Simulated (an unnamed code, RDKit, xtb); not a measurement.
# Isomers of C4H8Cl2O, a sample narrowed down

A sample of isomers of C4H8Cl2O is drawn. Aim: find which of them has the lowest free energy at 298.15 K, then its properties. The sample is small against all isomers, and the most stable one of this formula need not be in it.

Plan: many cheap relaxations first (GFN2-xTB), then density-functional screening, relaxation at B3LYP-D3(BJ)/def2-SVP, vibrations (at GFN2-xTB) and a final energy. The numbers are computed, not measured.

## Step 1: Candidates

Isomers were taken from a list of plausible structures; this is a sample, not all of them. That gives 4 candidates.

```tsv
label	SMILES	spin
c486	COCCC(Cl)Cl	singlet
c488	ClCCOCCCl	singlet
c548	COC(CCl)CCl	singlet
c718	CO[C@H](C)C(Cl)Cl	singlet
```

Candidates are built by distance geometry, with a force field where one applies, in up to four conformers (letters a to d).

## Step 2: Search with GFN2-xTB

All 15 starts are relaxed the same way. One of them, c718b (taken from a list of plausible isomers, embedded by distance geometry and MMFF94), in full:

Input file start.xyz:

```xyz
15
c718b
C     -0.535126     1.343260    -0.309172
C      1.530449     0.251879    -1.019445
C      1.881489    -1.121603    -1.448869
C      2.571870     1.063644    -0.193082
Cl     4.023645     1.433519    -1.168660
Cl     3.066652     0.069316     1.288992
O      0.243222     0.167762    -0.296603
H     -0.024563     2.122886     0.245690
H     -0.742735     1.653566    -1.342937
H     -1.487705     1.107821     0.170503
H      1.340966     0.864563    -1.916272
H      2.020755    -1.797266    -0.626028
H      2.854891    -1.116338    -1.999877
H      1.110952    -1.541343    -2.123638
H      2.208741     1.954499     0.219400
```

The run is started by

```
$ xtb start.xyz --gfn 2 --opt
```

Log, shortened:

```text
* xtb version 6.7.1
[...]
          :  # basis functions                  48          :
[...]
          :  # electrons                        44          :
[...]
          :  Hamiltonian                  GFN2-xTB          :
[...]
          :  net charge                          0          :
          :  unpaired electrons                  0          :
[...]
   *** convergence criteria satisfied after 14 iterations ***
[...]
   *** GEOMETRY OPTIMIZATION CONVERGED AFTER 9 ITERATIONS ***
[...]
   *** convergence criteria satisfied after 3 iterations ***
[...]
         ::                     SUMMARY                     ::
         :::::::::::::::::::::::::::::::::::::::::::::::::::::
         :: total energy             -25.802274212339 Eh    ::
         :: gradient norm              0.000642737750 Eh/a0 ::
         :: HOMO-LUMO gap              5.835930728526 eV    ::
         ::.................................................::
         :: SCC energy               -25.985069490754 Eh    ::
         :: -> isotropic ES            0.026205490896 Eh    ::
         :: -> anisotropic ES          0.002523246292 Eh    ::
         :: -> anisotropic XC          0.004582054390 Eh    ::
         :: -> dispersion             -0.011402400574 Eh    ::
         :: repulsion energy           0.182795278415 Eh    ::
         :: add. restraining           0.000000000000 Eh    ::
         :: total charge               0.000000000000 e     ::
         :::::::::::::::::::::::::::::::::::::::::::::::::::::
[...]
        22        2.0000           -0.4141206             -11.2688 (HOMO)
        23                         -0.1996541              -5.4329 (LUMO)
[...]
     #   Z          covCN         q      C6AA      α(0)
     1   6          3.643     0.034    20.344     6.484
     2   6          3.797     0.120    18.636     6.147
     3   6          3.753    -0.120    22.850     6.816
     4   6          3.677     0.128    18.710     6.197
     5  17          1.060    -0.163   104.271    15.622
     6  17          1.055    -0.146   103.748    15.583
     7   8          1.702    -0.300    18.992     5.884
     8   1          0.924     0.030     2.580     2.512
     9   1          0.924     0.035     2.514     2.480
    10   1          0.925     0.072     2.066     2.248
    11   1          0.923     0.035     2.511     2.478
    12   1          0.925     0.073     2.048     2.238
    13   1          0.925     0.063     2.169     2.303
    14   1          0.925     0.063     2.168     2.303
[...]
     #   Z sym  total        # sym  WBO       # sym  WBO       # sym  WBO
 ---------------------------------------------------------------------------
     1   6      3.948 --     7      0.992    10      0.978     8      0.977
                             9      0.976
     2   6      3.955 --     3      1.002     7      0.988     4      0.966
                            11      0.950
     3   6      3.986 --     2      1.002    14      0.983    13      0.982
                            12      0.981
     4   6      3.913 --     6      0.970    15      0.968     2      0.966
                             5      0.959
     5  17      1.042 --     4      0.959
     6  17      1.056 --     4      0.970
     7   8      2.095 --     1      0.992     2      0.988
     8   1      0.999 --     1      0.977
     9   1      0.999 --     1      0.976
[...]
molecular dipole:
                 x           y           z       tot (Debye)
 q only:       -0.820       0.292      -0.479
   full:       -0.778       0.522      -0.446       2.637
molecular quadrupole (traceless):
[...]
          | TOTAL ENERGY              -25.802274212339 Eh   |
          | GRADIENT NORM               0.000642737750 Eh/α |
          | HOMO-LUMO GAP               5.835930728526 eV   |
           -------------------------------------------------
[...]
```

## Step 3: Distinct minima at GFN2-xTB

15 of the 15 relaxations converged. 15 distinct structures remain:

```tsv
label	start	SMILES after	spin	energy (kcal/mol)
c486a	drawn	COCCC(Cl)Cl	singlet	0.0
c718b	drawn	CO[C@H](C)C(Cl)Cl	singlet	0.1
c718a	drawn	CO[C@H](C)C(Cl)Cl	singlet	0.2
c486b	drawn	COCCC(Cl)Cl	singlet	1.0
c548a	drawn	COC(CCl)CCl	singlet	1.4
c486c	drawn	COCCC(Cl)Cl	singlet	1.4
c548b	drawn	COC(CCl)CCl	singlet	1.4
c718c	drawn	CO[C@H](C)C(Cl)Cl	singlet	1.5
c548c	drawn	COC(CCl)CCl	singlet	1.6
c488d	drawn	ClCCOCCCl	singlet	2.0
c486d	drawn	COCCC(Cl)Cl	singlet	2.2
c488c	drawn	ClCCOCCCl	singlet	2.7
c548d	drawn	COC(CCl)CCl	singlet	2.7
c488a	drawn	ClCCOCCCl	singlet	2.9
c488b	drawn	ClCCOCCCl	singlet	3.7
```

## Step 4: Second filter: single points

A choice of the minima (the low ones first, few conformers of a pattern, up to a cap) and the lowest that fell apart get a single point at r2SCAN-D4/def2-SVP on the tight-binding geometry, and one at HF/STO-3G for comparison. The lowest singlets are also tried as triplets at the same geometry (label ending in t). Within 30 kcal/mol but not screened, among others: c486c, c718c, c548c, c486d, c548d, c488a, c488b. The first, c486a:

Input file input.yaml:

```yaml
crystal:
  periodic: [false, false, false]
  atoms:
    - {symbol: C, position_ang: [-2.065327, 2.144682, 0.349167]}
    - {symbol: C, position_ang: [-0.773962, 0.840536, 1.811067]}
    - {symbol: C, position_ang: [0.645177, 0.687813, 2.353280]}
    - {symbol: C, position_ang: [1.628055, 0.406334, 1.232324]}
    - {symbol: Cl, position_ang: [1.325423, -1.188102, 0.506767]}
    - {symbol: Cl, position_ang: [3.296368, 0.447632, 1.847480]}
    - {symbol: O, position_ang: [-0.804867, 1.945552, 0.936756]}
    - {symbol: H, position_ang: [-2.830287, 2.348036, 1.108681]}
    - {symbol: H, position_ang: [-2.373265, 1.268963, -0.235021]}
    - {symbol: H, position_ang: [-1.968459, 3.005619, -0.308792]}
    - {symbol: H, position_ang: [-1.078933, -0.072886, 1.278758]}
    - {symbol: H, position_ang: [-1.471397, 0.999017, 2.648110]}
    - {symbol: H, position_ang: [0.939856, 1.622551, 2.833218]}
    - {symbol: H, position_ang: [0.673606, -0.116264, 3.089133]}
    - {symbol: H, position_ang: [1.547555, 1.148675, 0.436701]}
basis:
  gaussian: {orbitals: def2-SVP}
hamiltonian: {xc: {name: r2SCAN}, dispersion: d4}
scf: {lower_state_search: off}
```

The run is started by

```
$ dft run input.yaml --threads 4 --pin off --max-ram 7830MiB --events-out events.jsonl --progress --plain --runs-dir runs
```

Log, shortened:

```text
Warning: RAYON_NUM_THREADS=4 ignored (pool sized by the plan → 4); use --threads N
Functional definition: r2SCAN
  name "r2SCAN"
[...]
1629 factors; their error is unknown
[...]
mean field -31352.74677623 eV, -1152.1921923714 hartree, gradient 8.3e-6 eV, S^2 0.000000; 0 other end points of the search recorded, 0 dependent functions left out
reference -31352.74678636 eV, -1152.1921927438 hartree; 37, 37 occupied and 109, 109 virtual orbitals, 1629 factors
Total energy: -31352.84514000 eV, -1152.1958071734 hartree
Checks for a lower state left out: stability, starts, cluster_reference, orbital_swaps, neighbouring_geometries, increment
```

It took 2.1 s on 4 threads of Arm Neoverse V1, shared host; peak memory 0.2 GiB.

Relative energies in kcal/mol, each column from its lowest structure that stays in one piece:

```tsv
label	SMILES	spin	GFN2-xTB	HF/STO-3G	r2SCAN-D4/def2-SVP
c548a	COC(CCl)CCl	singlet	1.4	0.4	0.0
c718b	CO[C@H](C)C(Cl)Cl	singlet	0.1	4.7	0.6
c486a	COCCC(Cl)Cl	singlet	0.0	2.2	0.8
c548b	COC(CCl)CCl	singlet	1.4	0.7	1.0
c718a	CO[C@H](C)C(Cl)Cl	singlet	0.2	4.3	1.5
c488d	ClCCOCCCl	singlet	2.0	0.0	1.8
c488c	ClCCOCCCl	singlet	2.7	0.1	1.9
c486b	COCCC(Cl)Cl	singlet	1.0	5.3	3.9
c718bt	CO[C@H](C)C(Cl)Cl	triplet	–	–	145.4
c486at	COCCC(Cl)Cl	triplet	–	–	151.2
c548at	COC(CCl)CCl	triplet	–	–	158.4
```

## Step 5: Refinement at B3LYP-D3(BJ)/def2-SVP

4 candidates are relaxed at B3LYP-D3(BJ)/def2-SVP (chosen among the lowest in one piece, one conformer a pattern). The first, c548a:

Input file input.yaml:

```yaml
crystal:
  periodic: [false, false, false]
  atoms:
    - {symbol: C, position_ang: [-0.939131, -1.281521, -1.330181]}
    - {symbol: C, position_ang: [-0.920327, 0.526046, 0.212954]}
    - {symbol: C, position_ang: [-0.069413, 1.768280, 0.475402]}
    - {symbol: C, position_ang: [-1.184373, -0.247968, 1.510616]}
    - {symbol: Cl, position_ang: [-0.983983, 2.962457, 1.410869]}
    - {symbol: Cl, position_ang: [0.325508, -0.942978, 2.147687]}
    - {symbol: O, position_ang: [-0.221723, -0.212895, -0.757646]}
    - {symbol: H, position_ang: [-1.092719, -2.101263, -0.621352]}
    - {symbol: H, position_ang: [-1.911881, -0.945646, -1.709603]}
    - {symbol: H, position_ang: [-0.329151, -1.637997, -2.157605]}
    - {symbol: H, position_ang: [-1.904411, 0.835547, -0.184957]}
    - {symbol: H, position_ang: [0.822886, 1.502975, 1.041219]}
    - {symbol: H, position_ang: [0.214078, 2.225757, -0.471331]}
    - {symbol: H, position_ang: [-1.584740, 0.426652, 2.266465]}
    - {symbol: H, position_ang: [-1.875690, -1.073500, 1.347542]}
basis:
  gaussian:
    orbitals: def2-SVP
total_charge: 0
relax:
  f_tol: 0.006
scf:
  lower_state_search: off
hamiltonian:
  xc: {name: B3LYP}
  dispersion: d3bj
```

The run is started by

```
$ dft run input.yaml --threads 4 --pin off --max-ram 7830MiB --events-out events.jsonl --progress --plain --runs-dir runs
```

Log, shortened:

```text
Warning: RAYON_NUM_THREADS=4 ignored (pool sized by the plan → 4); use --threads N
[...]
Functional definition: B3LYP
  name "B3LYP"
[...]
1591 factors; integrals over basis functions are off by at most 2.7e-4 eV
[...]
mean field -31358.77267463 eV, -1152.4136400530 hartree, gradient 2.5e-6 eV, S^2 0.000000; 0 other end points of the search recorded, 0 dependent functions left out
[...]
reference -31358.77294423 eV, -1152.4136499607 hartree; 37, 37 occupied and 109, 109 virtual orbitals, 1591 factors
relax step   1: F+E_penalty+E_count = -31359.46145371 eV  Δ(F+E_penalty+E_count) = +0.000e0 eV  max|allowed force component| = 4.966e-1 eV/Å  Δτ_max = 0.0000 Å  (15 SCF iters, accepted)
[...]
relax step   7: F+E_penalty+E_count = -31359.51587930 eV  Δ(F+E_penalty+E_count) = -7.870e-5 eV  max|allowed force component| = 7.286e-3 eV/Å  Δτ_max = 0.0116 Å  (12 SCF iters, accepted)
[...]
Atom 6 at    -0.266432    -0.132532    -0.817215 Å, force    -0.000941    -0.001166    -0.000180 eV/Å
Atom 7 at    -0.844070    -2.121857    -0.530769 Å, force    -0.000145     0.000437    -0.000100 eV/Å
Atom 8 at    -1.954679    -1.128645    -1.540908 Å, force     0.000916    -0.000383     0.000248 eV/Å
Atom 9 at    -0.356437    -1.629338    -2.176876 Å, force    -0.000313     0.000341     0.000361 eV/Å
Atom 10 at    -1.923231     0.937597    -0.175084 Å, force     0.000365     0.000489    -0.000206 eV/Å
Atom 11 at     0.885949     1.471237     0.942480 Å, force    -0.000185     0.000404     0.000072 eV/Å
Atom 12 at     0.170399     2.295703    -0.479914 Å, force     0.000050     0.000073     0.000412 eV/Å
Atom 13 at    -1.654621     0.410010     2.222481 Å, force     0.000465    -0.000266     0.000174 eV/Å
Atom 14 at    -1.962680    -1.044275     1.233591 Å, force     0.000150     0.000424    -0.000756 eV/Å
Dipole moment:    -0.326700    -0.197227    -0.296426 e Å
Checks for a lower state left out: stability, starts, cluster_reference, orbital_swaps, neighbouring_geometries, increment
```

Run time: 20 s. Hardware: 4 threads of Arm Neoverse V1, shared host; peak memory 0.4 GiB.

Energy change by step (eV): 0.0000, -0.0393, -0.0486, -0.0520, -0.0539, -0.0543, -0.0544, -0.0544.

After the run. Bond lengths: C2–C3 1.526 Å, C2–C4 1.528 Å, C3–Cl5 1.801 Å, C4–Cl6 1.804 Å, C1–O7 1.406 Å, C2–O7 1.405 Å, C1–H8 1.105 Å, C1–H9 1.108 Å, C1–H10 1.099 Å, C2–H11 1.113 Å, C3–H12 1.097 Å, C3–H13 1.096 Å, C4–H14 1.097 Å, C4–H15 1.097 Å. Some angles: C2–C3–Cl5 111.5°, C3–C2–C4 113.3°, C3–C2–O7 104.6°, C4–C2–O7 114.4°, C2–C4–Cl6 112.1°, C1–O7–C2 116.2°, C2–C3–H12 110.2°, C2–C3–H13 109.3°, Cl5–C3–H12 108.1°, Cl5–C3–H13 108.0°.

## Step 6: The relaxed candidates

```tsv
label	spin	r2SCAN-D4/def2-SVP (kcal/mol)	B3LYP-D3(BJ)/def2-SVP, relaxed (kcal/mol)	time
c548a	singlet	0.0	0.0	20 s
c486a	singlet	0.8	1.2	22 s
c718b	singlet	0.6	1.3	31 s
c488d	singlet	1.8	1.6	24 s
```

c548a: Bond lengths: C2–C3 1.526 Å, C2–C4 1.528 Å, C3–Cl5 1.801 Å, C4–Cl6 1.804 Å, C1–O7 1.406 Å, C2–O7 1.405 Å, C1–H8 1.105 Å, C1–H9 1.108 Å, C1–H10 1.099 Å, C2–H11 1.113 Å, C3–H12 1.097 Å, C3–H13 1.096 Å, C4–H14 1.097 Å, C4–H15 1.097 Å. Some angles: C2–C3–Cl5 111.5°, C3–C2–C4 113.3°, C3–C2–O7 104.6°, C4–C2–O7 114.4°, C2–C4–Cl6 112.1°, C1–O7–C2 116.2°, C2–C3–H12 110.2°, C2–C3–H13 109.3°, Cl5–C3–H12 108.1°, Cl5–C3–H13 108.0°.

c486a: Bond lengths: C2–C3 1.520 Å, C3–C4 1.519 Å, C4–Cl5 1.804 Å, C4–Cl6 1.797 Å, C1–O7 1.403 Å, C2–O7 1.407 Å, C1–H8 1.109 Å, C1–H9 1.108 Å, C1–H10 1.099 Å, C2–H11 1.108 Å, C2–H12 1.110 Å, C3–H13 1.102 Å, C3–H14 1.101 Å, C4–H15 1.094 Å. Some angles: C2–C3–C4 112.8°, C3–C2–O7 108.3°, C3–C4–Cl5 111.3°, C3–C4–Cl6 110.5°, Cl5–C4–Cl6 110.4°, C1–O7–C2 113.8°, C2–C3–H13 109.3°, C2–C3–H14 110.3°, C4–C3–H13 107.1°, C4–C3–H14 109.4°.

c718b: Bond lengths: C2–C3 1.518 Å, C2–C4 1.543 Å, C4–Cl5 1.798 Å, C4–Cl6 1.792 Å, C1–O7 1.405 Å, C2–O7 1.406 Å, C1–H8 1.107 Å, C1–H9 1.108 Å, C1–H10 1.099 Å, C2–H11 1.111 Å, C3–H12 1.099 Å, C3–H13 1.098 Å, C3–H14 1.099 Å, C4–H15 1.094 Å. Some angles: C3–C2–C4 114.0°, C3–C2–O7 107.3°, C4–C2–O7 111.2°, C2–C4–Cl5 110.6°, C2–C4–Cl6 111.9°, Cl5–C4–Cl6 111.7°, C1–O7–C2 116.6°, C2–C3–H12 109.8°, C2–C3–H13 111.0°, C2–C3–H14 109.0°.

c488d: Bond lengths: C1–C2 1.521 Å, C3–C4 1.518 Å, C1–Cl5 1.810 Å, C4–Cl6 1.801 Å, C2–O7 1.403 Å, C3–O7 1.414 Å, C1–H8 1.098 Å, C1–H9 1.099 Å, C2–H10 1.108 Å, C2–H11 1.104 Å, C3–H12 1.107 Å, C3–H13 1.103 Å, C4–H14 1.098 Å, C4–H15 1.098 Å. Some angles: C1–C2–O7 114.6°, C2–C1–Cl5 113.4°, C3–C4–Cl6 110.1°, C4–C3–O7 106.6°, C2–O7–C3 117.3°, C1–C2–H10 109.7°, C1–C2–H11 106.9°, O7–C2–H10 111.4°, O7–C2–H11 106.2°, C2–C1–H8 110.2°.

## Step 7: Harmonic analysis of the finalists

The lowest few in one piece go on as finalists. In this search the thermal terms come from GFN2-xTB at its own nearest minimum. The first, c548a:

Input file start.xyz:

```xyz
15
c548a
C     -0.893433    -1.305203    -1.274175
C     -0.937495     0.576279     0.193166
C     -0.050461     1.787066     0.465915
C     -1.241756    -0.245024     1.445366
Cl    -0.861753     2.967360     1.557585
Cl     0.235631    -1.034433     2.114435
O     -0.266432    -0.132532    -0.817215
H     -0.844070    -2.121857    -0.530769
H     -1.954679    -1.128645    -1.540908
H     -0.356437    -1.629338    -2.176876
H     -1.923231     0.937597    -0.175084
H      0.885949     1.471237     0.942480
H      0.170399     2.295703    -0.479914
H     -1.654621     0.410010     2.222481
H     -1.962680    -1.044275     1.233591
```

The run is started by

```
$ xtb start.xyz --gfn 2 --ohess tight
```

Log, shortened:

```text
* xtb version 6.7.1
[...]
          :  # basis functions                  48          :
[...]
          :  # electrons                        44          :
[...]
          :  Hamiltonian                  GFN2-xTB          :
[...]
          :  net charge                          0          :
          :  unpaired electrons                  0          :
[...]
   *** convergence criteria satisfied after 13 iterations ***
[...]
   *** GEOMETRY OPTIMIZATION CONVERGED AFTER 16 ITERATIONS ***
[...]
   *** convergence criteria satisfied after 3 iterations ***
[...]
         ::                     SUMMARY                     ::
         :::::::::::::::::::::::::::::::::::::::::::::::::::::
         :: total energy             -25.800213617262 Eh    ::
         :: gradient norm              0.000100015061 Eh/a0 ::
         :: HOMO-LUMO gap              6.582036865849 eV    ::
         ::.................................................::
         :: SCC energy               -25.981527342192 Eh    ::
         :: -> isotropic ES            0.026950920520 Eh    ::
         :: -> anisotropic ES          0.002551069408 Eh    ::
         :: -> anisotropic XC          0.005071829281 Eh    ::
         :: -> dispersion             -0.011226341289 Eh    ::
         :: repulsion energy           0.181313724929 Eh    ::
         :: add. restraining           0.000000000000 Eh    ::
         :: total charge              -0.000000000000 e     ::
         :::::::::::::::::::::::::::::::::::::::::::::::::::::
[...]
        22        2.0000           -0.4137952             -11.2599 (HOMO)
        23                         -0.1719088              -4.6779 (LUMO)
[...]
molecular dipole:
                 x           y           z       tot (Debye)
 q only:       -0.606      -0.382      -0.660
   full:       -0.705      -0.448      -0.685       2.746
molecular quadrupole (traceless):
[...]
          | TOTAL ENERGY              -25.800213617336 Eh   |
          | TOTAL ENTHALPY            -25.675806065018 Eh   |
          | TOTAL FREE ENERGY         -25.720378721498 Eh   |
          | GRADIENT NORM               0.000099549885 Eh/α |
[...]
```

## Step 8: Zero-point energy and free-energy terms

As xtb prints them, at 298.15 K, with its own treatment of low modes:

```tsv
label	SMILES	spin	lowest mode (cm⁻¹)	zero-point (kcal/mol)	G − E (kcal/mol)
c548a	COC(CCl)CCl	singlet	49	72.0	50.1
c486a	COCCC(Cl)Cl	singlet	44	72.0	50.1
c718b	CO[C@H](C)C(Cl)Cl	singlet	39	71.7	49.9
c488d	ClCCOCCCl	singlet	50	72.3	50.0
```

## Step 9: Energies at the top level

Single points at CCSD(T)/def2-SVP + MP2/def2-TZVPP - MP2/def2-SVP on the refined geometries decide the order.

c548a, CCSD(T)/def2-SVP:

Input file input.yaml:

```yaml
crystal:
  periodic: [false, false, false]
  atoms:
    - {symbol: C, position_ang: [-0.893433, -1.305203, -1.274175]}
    - {symbol: C, position_ang: [-0.937495, 0.576279, 0.193166]}
    - {symbol: C, position_ang: [-0.050461, 1.787066, 0.465915]}
    - {symbol: C, position_ang: [-1.241756, -0.245024, 1.445366]}
    - {symbol: Cl, position_ang: [-0.861753, 2.967360, 1.557585]}
    - {symbol: Cl, position_ang: [0.235631, -1.034433, 2.114435]}
    - {symbol: O, position_ang: [-0.266432, -0.132532, -0.817215]}
    - {symbol: H, position_ang: [-0.844070, -2.121857, -0.530769]}
    - {symbol: H, position_ang: [-1.954679, -1.128645, -1.540908]}
    - {symbol: H, position_ang: [-0.356437, -1.629338, -2.176876]}
    - {symbol: H, position_ang: [-1.923231, 0.937597, -0.175084]}
    - {symbol: H, position_ang: [0.885949, 1.471237, 0.942480]}
    - {symbol: H, position_ang: [0.170399, 2.295703, -0.479914]}
    - {symbol: H, position_ang: [-1.654621, 0.410010, 2.222481]}
    - {symbol: H, position_ang: [-1.962680, -1.044275, 1.233591]}
basis:
  gaussian:
    orbitals: def2-SVP
correlation:
  method: ccsd_t
  frozen_orbitals: {O: 1, Cl: 5, H: 0, C: 1}
```

The run is started by

```
$ dft run input.yaml --threads 4 --pin off --max-ram 7830MiB --events-out events.jsonl --progress --plain --runs-dir runs
```

Log, shortened:

```text
Warning: RAYON_NUM_THREADS=4 ignored (pool sized by the plan → 4); use --threads N
Functional definition: HF
  name "HF"
[...]
1454 factors; integrals over basis functions are off by at most 1.2e-3 eV
[...]
mean field -31279.77821765 eV, -1149.5106473033 hartree, gradient 3.5e-6 eV, S^2 0.000000; 0 other end points of the search recorded, 0 dependent functions left out
15 core orbitals not correlated: weight in the atoms' cores, before any rotation towards them, 1.000 or more for the frozen orbitals, at most 0.000 for the correlated occupied ones
reference -31279.77821765 eV, -1149.5106473033 hartree; 22, 22 occupied and 109, 109 virtual orbitals, 1454 factors
second order -27.68511166 eV of doubles, -0.00000000 eV of singles
cycle   1  -28.91077109 eV  change    -1.2e0 eV  update   1.1e-1
[...]
cycle   8  -29.73945307 eV  change    3.3e-5 eV  update   4.1e-5
perturbative correction -0.83489487 eV, -0.0306818205 hartree
Total energy: -31310.35256558 eV, -1150.6342338658 hartree
```

Wall time 34 s (4 threads of Arm Neoverse V1, shared host); peak memory 1.2 GiB.

[end of part 1 of 2]
